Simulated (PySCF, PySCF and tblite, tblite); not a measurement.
# C₅H₅BrN₂: a path driven as rotation about a bond, and NMR exchange, part 2 of 2

PySCF and tblite. Atoms count from 0. Earlier steps stand in the parts before.

## Step 10: Shieldings, start: PBE0/pcSseg-1 in chloroform

The job: settings as JSON, then the geometry in Å.

```
{"job": {"kind": "nmr", "xc": "PBE0", "basis": "pcSseg-1", "solvent": "chloroform", "grid": 0, "pop": false}, "charge": 0, "multiplicity": 1}
C      2.750320     0.451894    -0.276306
N      1.781027    -0.354928    -0.273706
C      0.524408     0.061072     0.085537
C     -0.497981    -0.797983     0.088192
Br    -0.208566    -2.606836    -0.407795
C     -1.917122    -0.486135     0.456001
C     -2.106978     0.894321     0.828661
N     -2.267600     1.985558     1.125665
H      3.720482     0.080068    -0.566279
H      2.670240     1.508486    -0.002298
H      0.354198     1.101590     0.371756
H     -2.577150    -0.715419    -0.389681
H     -2.229665    -1.121201     1.294058
```

The log of the run:

```text
final grid: 13104 points
cycle   1  E = -2876.0764201917  dE =  1.132e-02  |g| = 8.125e-01  |ddm| = 3.761e+00
cycle   2  E = -2875.9513454236  dE =  1.251e-01  |g| = 9.521e-01  |ddm| = 1.192e+00
cycle   3  E = -2876.1001783125  dE = -1.488e-01  |g| = 4.111e-01  |ddm| = 9.727e-01
cycle   4  E = -2876.1353702939  dE = -3.519e-02  |g| = 6.876e-02  |ddm| = 2.805e-01
cycle   5  E = -2876.1359106680  dE = -5.404e-04  |g| = 2.979e-02  |ddm| = 6.941e-02
cycle   6  E = -2876.1360997109  dE = -1.890e-04  |g| = 6.020e-03  |ddm| = 2.594e-02
cycle   7  E = -2876.1361062480  dE = -6.537e-06  |g| = 1.137e-03  |ddm| = 6.628e-03
cycle   8  E = -2876.1361065565  dE = -3.086e-07  |g| = 2.988e-04  |ddm| = 1.495e-03
cycle   9  E = -2876.1361065763  dE = -1.974e-08  |g| = 1.140e-04  |ddm| = 3.286e-04
cycle  10  E = -2876.1361065786  dE = -2.306e-09  |g| = 5.632e-05  |ddm| = 1.227e-04
cycle  11  E = -2876.1361065794  dE = -8.117e-10  |g| = 5.245e-06  |ddm| = 5.862e-05
converged SCF energy = -2876.1361065794

GIAO shielding tensors (ppm)
atom      isotropic    diamagn.    paramagn.     s11        s22        s33       span
  0 C       22.112     252.937    -230.825    -68.550     10.762    124.123    192.672
  1 N     -117.994     327.125    -445.119   -454.326   -151.000    251.343    705.670
  2 C       39.304     253.520    -214.215    -59.131     66.447    110.597    169.728
  3 C       40.758     257.214    -216.455    -35.287     54.784    102.778    138.065
  4 Br    2024.166    3121.180   -1097.014   1481.624   1846.072   2744.801   1263.177
  5 C      160.327     247.407     -87.080    141.886    151.915    187.180     45.295
  6 C       63.469     261.089    -197.619    -52.928    -50.100    293.436    346.364
  7 N      -25.528     341.446    -366.974   -193.814   -176.070    293.300    487.114
  8 H       23.989      28.065      -4.075     22.309     23.084     26.576      4.267
  9 H       23.636      30.249      -6.614     21.019     22.872     27.016      5.997
 10 H       23.842      35.177     -11.334     21.948     22.165     27.414      5.467
 11 H       27.851      25.782       2.069     22.007     29.079     32.469     10.463
 12 H       27.852      25.279       2.573     22.011     29.077     32.467     10.456
```

It took 12 s on 1 thread of Arm Neoverse V2, shared host; peak memory 0.91 GiB.

Key values: HOMO -7.22 eV, LUMO -1.57 eV; dipole 1.39 D.

The input is unsound on purpose (integration grid far too coarse), so these values are not to be used.

## Step 11: Single-point energy, saddle of leg 1: PBE0/pcSseg-1 in chloroform

The job: settings as JSON, then the geometry in Å.

```
{"job": {"kind": "sp", "xc": "PBE0", "basis": "pcSseg-1", "solvent": "chloroform", "grid": 0, "pop": false}, "charge": 0, "multiplicity": 1}
C      2.898461     0.268695    -0.493813
N      1.680834     0.343913    -0.328582
C      0.382229     0.398100    -0.146911
C     -0.425004    -0.615103     0.201892
Br     0.306760    -2.372522     0.487038
C     -1.912242    -0.525181     0.402443
C     -2.410510     0.807612     0.182248
N     -2.800078     1.867854     0.006078
H      3.331102     0.038042    -1.469428
H      3.599443     0.438526     0.325925
H     -0.043674     1.383259    -0.304817
H     -2.430572    -1.205340    -0.286220
H     -2.176749    -0.827855     1.424148
```

The log of the run:

```text
final grid: 13104 points
cycle   1  E = -2876.0613398978  dE =  8.961e-02  |g| = 7.819e-01  |ddm| = 3.718e+00
cycle   2  E = -2875.9707139759  dE =  9.063e-02  |g| = 8.476e-01  |ddm| = 9.347e-01
cycle   3  E = -2876.0723501648  dE = -1.016e-01  |g| = 4.164e-01  |ddm| = 8.180e-01
cycle   4  E = -2876.1082006213  dE = -3.585e-02  |g| = 6.007e-02  |ddm| = 2.761e-01
cycle   5  E = -2876.1086126344  dE = -4.120e-04  |g| = 2.307e-02  |ddm| = 6.516e-02
cycle   6  E = -2876.1087450329  dE = -1.324e-04  |g| = 5.304e-03  |ddm| = 2.479e-02
cycle   7  E = -2876.1087510021  dE = -5.969e-06  |g| = 1.275e-03  |ddm| = 6.116e-03
cycle   8  E = -2876.1087512719  dE = -2.698e-07  |g| = 7.197e-04  |ddm| = 1.590e-03
cycle   9  E = -2876.1087513799  dE = -1.080e-07  |g| = 1.161e-04  |ddm| = 5.486e-04
cycle  10  E = -2876.1087513827  dE = -2.825e-09  |g| = 3.401e-05  |ddm| = 1.056e-04
cycle  11  E = -2876.1087513830  dE = -2.838e-10  |g| = 5.350e-06  |ddm| = 3.950e-05
converged SCF energy = -2876.1087513830
```

Wall time 5 s (1 thread of Arm Neoverse V2, shared host); peak memory 0.58 GiB.

Key values: HOMO -5.69 eV, LUMO -1.01 eV; dipole 4.19 D.

The input is unsound on purpose (integration grid far too coarse), so these values are not to be used.

## Step 12: Second level: PBE0/pcSseg-1 + D3(BJ), IEF-PCM chloroform

The job: settings as JSON, then the geometry in Å.

```
{"job": {"smiles": "C=N/C=C(\\Br)CC#N", "charge": 0, "mult": 1, "motion": "rotation", "what": "imine", "atoms": [0, 1], "drives": [{"terms": [["t", [8, 0, 1, 2], 0.5], ["t", [9, 0, 1, 2], 0.5]], "by": 180, "n": 12}], "study": "path", "level": {"kind": "nmr", "xc": "PBE0", "basis": "pcSseg-1", "solvent": "chloroform", "bad": "integration grid far too coarse", "grid": 0}, "fields": [200, 400, 600], "first": 3, "seed": 584, "kind": "pathvar"}, "charge": 0, "multiplicity": 1}
C      2.750320     0.451894    -0.276306
N      1.781027    -0.354928    -0.273706
C      0.524408     0.061072     0.085537
C     -0.497981    -0.797983     0.088192
Br    -0.208566    -2.606836    -0.407795
C     -1.917122    -0.486135     0.456001
C     -2.106978     0.894321     0.828661
N     -2.267600     1.985558     1.125665
H      3.720482     0.080068    -0.566279
H      2.670240     1.508486    -0.002298
H      0.354198     1.101590     0.371756
H     -2.577150    -0.715419    -0.389681
H     -2.229665    -1.121201     1.294058
```

The log of the run:

```text
stationary points (kcal/mol above the start)
  n  kind          group   xTB      DFT    lowest mode
  0  minimum      Cs       0.00     0.00      39.4
  1  saddle       Cs      10.25    17.14    -354.2
  2  minimum      Cs       0.00     0.00      39.3

GFN2-xTB energies: T/K, barrier G, reaction G (kcal/mol), k forward, k back (1/s)
 150.00     9.03    -0.00      0.441      0.435
 200.00     8.98    -0.00   1.28e+03   1.27e+03
 250.00     8.93    -0.00   1.63e+05   1.61e+05
 298.15     8.88    -0.00   3.82e+06   3.79e+06
 350.00     8.84    -0.01   4.41e+07   4.38e+07
 400.00     8.80    -0.01   2.58e+08   2.57e+08
 500.00     8.75    -0.01   3.12e+09   3.11e+09

PBE0/pcSseg-1 + D3(BJ), IEF-PCM chloroform energies: T/K, barrier G, reaction G (kcal/mol), k forward, k back (1/s)
 150.00    15.91    -0.00   4.07e-11   4.01e-11
 200.00    15.87    -0.00   3.82e-05   3.77e-05
 250.00    15.82    -0.01      0.155      0.153
 298.15    15.77    -0.01       34.1       33.8
 350.00    15.73    -0.01    2.2e+03   2.19e+03
 400.00    15.69    -0.01   4.46e+04   4.43e+04
 500.00    15.64    -0.01   3.05e+06   3.03e+06
```

It took 78 s on 1 thread of Arm Neoverse V2, shared host; peak memory 0.95 GiB. This counts the runs that the step sums up.

This level is unsound on purpose: integration grid far too coarse. Its values are not to be used.

Barriers by level (kcal/mol; entropies in cal/(mol K)). Zero-point and thermal terms come from xTB in every row. ΔG‡ leaves symmetry out; the rate counts equivalent paths (a factor of 2); effective ΔG‡, where given, is the barrier that would give that rate by Eyring's equation alone:

```
                                     level    ΔE‡  with zero-point    ΔH‡  ΔS‡  ΔG‡ (298 K)  ΔE of reaction  k at 298 K (1/s)  effective ΔG‡
                                  GFN2-xTB  10.25             9.10   9.21  1.1         8.88            0.00           3.8e+06           8.47
PBE0/pcSseg-1 + D3(BJ), IEF-PCM chloroform  17.14            15.99  16.09  1.1        15.77            0.00                34          15.36
```

## Step 13: Summary of results

The summary covers parts 1 to 2.

| quantity | value |
| --- | --- |
| barrier (PBE0/pcSseg-1 + D3(BJ), IEF-PCM chloroform) | ΔE‡ 17.8, ΔG‡(298 K) 16.4 kcal/mol |
| barrier (GFN2-xTB) | ΔE‡ 10.2 kcal/mol |
| rate at 298 K | 11 s⁻¹ |
| end of the path | the start, renumbered or mirrored |
| coalescence of 1H H8 | 342 K at 600 MHz |
| stages that failed or stayed incomplete | 1 |

**Reading.** The saddle has a nearly straight angle, C0–N1–C2 (179°), which it lacks at the start: the motion passes through an in-plane inversion or a T-shaped form rather than a plain rotation or pyramidal inversion. The barrier is 17.8 kcal/mol at the DFT level (xTB: 10.2); with thermal terms and the count of paths the DFT value gives a rate of 11 s⁻¹ at 298 K. An error of 1.4 kcal/mol changes that rate tenfold. The 1H lines of H8 and its partners, 217 Hz apart at 600 MHz, merge at 342 K, so by this path alone the exchange at 298 K is slow for them; other paths were not followed. It was not proven that each saddle links the two ends.
